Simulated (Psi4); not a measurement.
**BH3Se (SMILES B[SeH]): M06-2X/def2-TZVP**

What is the vertical ionisation energy of BH3Se at M06-2X/def2-TZVP? 

The results are computed with Psi4 1.11.

### Step 1. The structure to begin with

BH3Se: 5 atoms, total charge 0, spin state singlet. SMILES: `B[SeH]`. The coordinates come from a PBE0-D4/def2-TZVP relaxation.

Bond lengths: B1–Se2 1.899 Å, B1–H3 1.189 Å, B1–H4 1.191 Å, Se2–H5 1.470 Å. Angles: B1–Se2–H5 97.7°, Se2–B1–H3 121.0°, Se2–B1–H4 115.7°, H3–B1–H4 123.2°.

### Step 2. Energy and gradient at M06-2X/def2-TZVP

File bh3se.xyz:

```xyz
5
BH3Se
B     -0.114800    -0.638000     0.043400
Se     1.035300     0.860500    -0.146800
H     -1.293000    -0.499900     0.125400
H      0.421600    -1.700900     0.073400
H      0.000800     1.904800    -0.136900
```

File run.py:

```python
import psi4

psi4.set_memory('1600 MB')
psi4.set_num_threads(1)
psi4.set_output_file('output.dat', False)

with open('bh3se.xyz') as f:
    atoms = ''.join(f.readlines()[2:])
molecule = psi4.geometry('0 1\n' + atoms + 'symmetry c1')

psi4.set_options(dict(puream=True, e_convergence=1e-09, d_convergence=1e-08, scf_type='pk', dft_radial_points=99, dft_spherical_points=590))

E, wfn = psi4.gradient("m06-2x/def2-TZVP", molecule=molecule, return_wfn=True)
psi4.oeprop(wfn, "MAYER_INDICES", "DIPOLE", "WIBERG_LOWDIN_INDICES")
print('gradient / Eh bohr^-1')
print(E.np.round(6))
print(f'energy = {wfn.energy():.10f} Eh')
for k, v in sorted(psi4.core.scalar_variables().items()):
    print(f'{k:45s} {v:18.10f}')
```

Command:

```bash
$ python run.py
```

output.dat:

```text
[...]
  Running in c1 symmetry.
[...]
  Nuclear repulsion =   79.144119382984840
[...]
  Multiplicity = 1
[...]
  Nalpha       = 21
  Nbeta        = 21
[...]
    Number of basis functions: 97
[...]
   @RKS iter   1: -2427.57415964111351   -2.32214e+00   2.03491e-02 DIIS/ADIIS
[...]
   @RKS iter  11: -2428.22259400121311   -5.91172e-12   6.40802e-09 DIIS
[...]
    Orbital Energies [Eh]
    ---------------------
    Doubly Occupied:
       1A   -456.332401     2A    -58.900497     3A    -52.955912
       4A    -52.954796     5A    -52.954790     6A     -8.137431
       7A     -7.072801     8A     -6.075543     9A     -6.071104
      10A     -6.070470    11A     -2.346015    12A     -2.344194
      13A     -2.343088    14A     -2.339489    15A     -2.339160
      16A     -0.802526    17A     -0.571347    18A     -0.473816
      19A     -0.409703    20A     -0.370955    21A     -0.329411
[...]
  @RKS Final Energy: -2428.22259400121311
   => Energetics <=
    Nuclear Repulsion Energy =             79.1441193829848402
    One-Electron Energy =               -3536.1009683888491963
    Two-Electron Energy =                1072.2758599123801559
    DFT Exchange-Correlation Energy =     -43.5416049077287184
    Empirical Dispersion Energy =           0.0000000000000000
    VV10 Nonlocal Energy =                  0.0000000000000000
    Total Energy =                      -2428.2225940012135652
[...]
  -Total Gradient:
     Atom            X                  Y                   Z
    ------   -----------------  -----------------  -----------------
       1        0.003405701661     0.005105227421    -0.000601357037
       2       -0.001811839514    -0.002706295977     0.000320494913
       3       -0.003306599034     0.000402351604     0.000226031346
       4        0.001774153347    -0.002920555625     0.000057285872
       5        0.000036867350     0.000113737775    -0.000009714786
[...]
 Multipole Moments:
 ------------------------------------------------------------------------------------
     Multipole            Electronic (a.u.)      Nuclear  (a.u.)        Total (a.u.)
 ------------------------------------------------------------------------------------
 L = 1.  Multiply by 2.5417464519 to convert [e a0] to [Debye]
 Dipole X            :          4.1189097           -4.2990189           -0.1801092
 Dipole Y            :          3.3936845           -3.2094590            0.1842255
 Dipole Z            :         -0.5481135            0.5496862            0.0015727
 Magnitude           :                                                    0.2576448
[...]
```

On the terminal:

```text
gradient / Eh bohr^-1
[[ 3.406e-03  5.105e-03 -6.010e-04]
 [-1.812e-03 -2.706e-03  3.200e-04]
 [-3.307e-03  4.020e-04  2.260e-04]
 [ 1.774e-03 -2.921e-03  5.700e-05]
 [ 3.700e-05  1.140e-04 -1.000e-05]]
energy = -2428.2225940012 Eh
CURRENT ENERGY                                  -2428.2225940012
CURRENT REFERENCE ENERGY                        -2428.2225940012
DD SOLVATION ENERGY                                 0.0000000000
DFT FUNCTIONAL TOTAL ENERGY                     -2428.2225940012
DFT TOTAL ENERGY                                -2428.2225940012
DFT VV10 ENERGY                                     0.0000000000
DFT XC ENERGY                                     -43.5416049077
GRID ELECTRONS ALPHA                               20.9999994922
GRID ELECTRONS BETA                                20.9999994922
GRID ELECTRONS TOTAL                               41.9999989845
NUCLEAR REPULSION ENERGY                           79.1441193830
ONE-ELECTRON ENERGY                             -3536.1009683888
PCM POLARIZATION ENERGY                             0.0000000000
PE ENERGY                                           0.0000000000
SCF ITERATION ENERGY                            -2428.2225940012
SCF ITERATIONS                                     11.0000000000
SCF TOTAL ENERGY                                -2428.2225940012
TWO-ELECTRON ENERGY                              1072.2758599124
XC GRID RADIAL POINTS                              99.0000000000
XC GRID SPHERICAL POINTS                          590.0000000000
XC GRID TOTAL POINTS                           279214.0000000000
```

Wall time 49 s (1 thread of AMD EPYC 7R43 (Zen 3), shared host); peak memory 0.85 GiB.

### Step 3. The doublet cation: a single-point energy at UM06-2X/def2-TZVP

File bh3se.inp:

```
memory 1.6 GB

molecule {
  1 2
  B     -0.114800    -0.638000     0.043400
  Se     1.035300     0.860500    -0.146800
  H     -1.293000    -0.499900     0.125400
  H      0.421600    -1.700900     0.073400
  H      0.000800     1.904800    -0.136900
  symmetry c1
}

set reference uks
set puream true
set e_convergence 1e-09
set d_convergence 1e-08
set scf_type pk
set dft_radial_points 99
set dft_spherical_points 590
set maxiter 200

e, wfn = energy("m06-2x/def2-TZVP", return_wfn=True)
oeprop(wfn, "DIPOLE", "MULLIKEN_CHARGES", "LOWDIN_CHARGES", title="M06-2X")
```

Command:

```bash
$ psi4 bh3se.inp bh3se.out -n 1
```

bh3se.out, shortened:

```text
[...]
  Running in c1 symmetry.
[...]
  Nuclear repulsion =   79.144119382984840
[...]
  Multiplicity = 2
[...]
  Nalpha       = 21
  Nbeta        = 20
[...]
    Number of basis functions: 97
[...]
   @UKS iter   1: -2427.35667490796959   -2.10465e+00   1.91199e-02 DIIS/ADIIS
[...]
   @UKS iter  12: -2427.84753710146651   -1.54614e-11   8.72927e-09 DIIS
[...]
   @S^2 Observed:                7.545870822E-01
[...]
  @UKS Final Energy: -2427.84753710146651
   => Energetics <=
    Nuclear Repulsion Energy =             79.1441193829848402
    One-Electron Energy =               -3523.2692374231455688
    Two-Electron Energy =                1059.6796480558366511
    DFT Exchange-Correlation Energy =     -43.4020671171419323
    Empirical Dispersion Energy =           0.0000000000000000
    VV10 Nonlocal Energy =                  0.0000000000000000
    Total Energy =                      -2427.8475371014665143
[...]
 Multipole Moments:
 ------------------------------------------------------------------------------------
     Multipole            Electronic (a.u.)      Nuclear  (a.u.)        Total (a.u.)
 ------------------------------------------------------------------------------------
 L = 1.  Multiply by 2.5417464519 to convert [e a0] to [Debye]
 Dipole X            :          3.6901240           -4.2990189           -0.6088949
 Dipole Y            :          3.1068678           -3.2094590           -0.1025912
 Dipole Z            :         -0.4954959            0.5496862            0.0541903
 Magnitude           :                                                    0.6198505
[...]
  Mulliken Charges: (a.u.)
   Center  Symbol    Alpha    Beta     Spin     Total
       1     B     2.49824  2.45636  0.04188  0.04540
       2    SE    17.25832 16.27880  0.97952  0.46287
       3     H     0.43738  0.43555  0.00183  0.12707
       4     H     0.43832  0.43626  0.00207  0.12542
       5     H     0.36773  0.39303 -0.02530  0.23924
   Total alpha = 21.00000, Total beta = 20.00000, Total charge =  1.00000
  Lowdin Charges: (a.u.)
   Center  Symbol    Alpha    Beta     Spin     Total
       1     B     2.74328  2.60587  0.13741 -0.34915
[...]
```

Run time: 67 s. Hardware: 1 thread of AMD EPYC 7R43 (Zen 3), shared host; peak memory 0.85 GiB.

### Step 4. Summary of results

At M06-2X/def2-TZVP:

| quantity | value |
| --- | --- |
| singlet BH3Se: total energy | -2428.22259 Eh |
| singlet BH3Se: dipole moment | 0.65 D |
| singlet BH3Se: HOMO energy | -8.96 eV |
| singlet BH3Se: LUMO energy | -0.57 eV |
| singlet BH3Se: HOMO–LUMO gap | 8.39 eV |
| singlet BH3Se: largest force on an atom | 0.317 eV/Å |
| doublet cation: total energy | -2427.84754 Eh |
| doublet cation: HOMO energy (highest over α and β) | -17.02 eV |
| doublet cation: LUMO energy (lowest over α and β) | -11.49 eV |
| doublet cation: ⟨S²⟩ | 0.755 |
| vertical ionisation energy (to the doublet cation) | 10.206 eV |

Removing an electron at fixed nuclei costs 10.21 eV (235 kcal/mol). The largest force (singlet BH3Se) is 0.32 eV/Å: the shape isn't a stationary point for this species at this level. The negative HOMO energy of the first species, 8.96 eV, lies 1.24 eV below that difference.
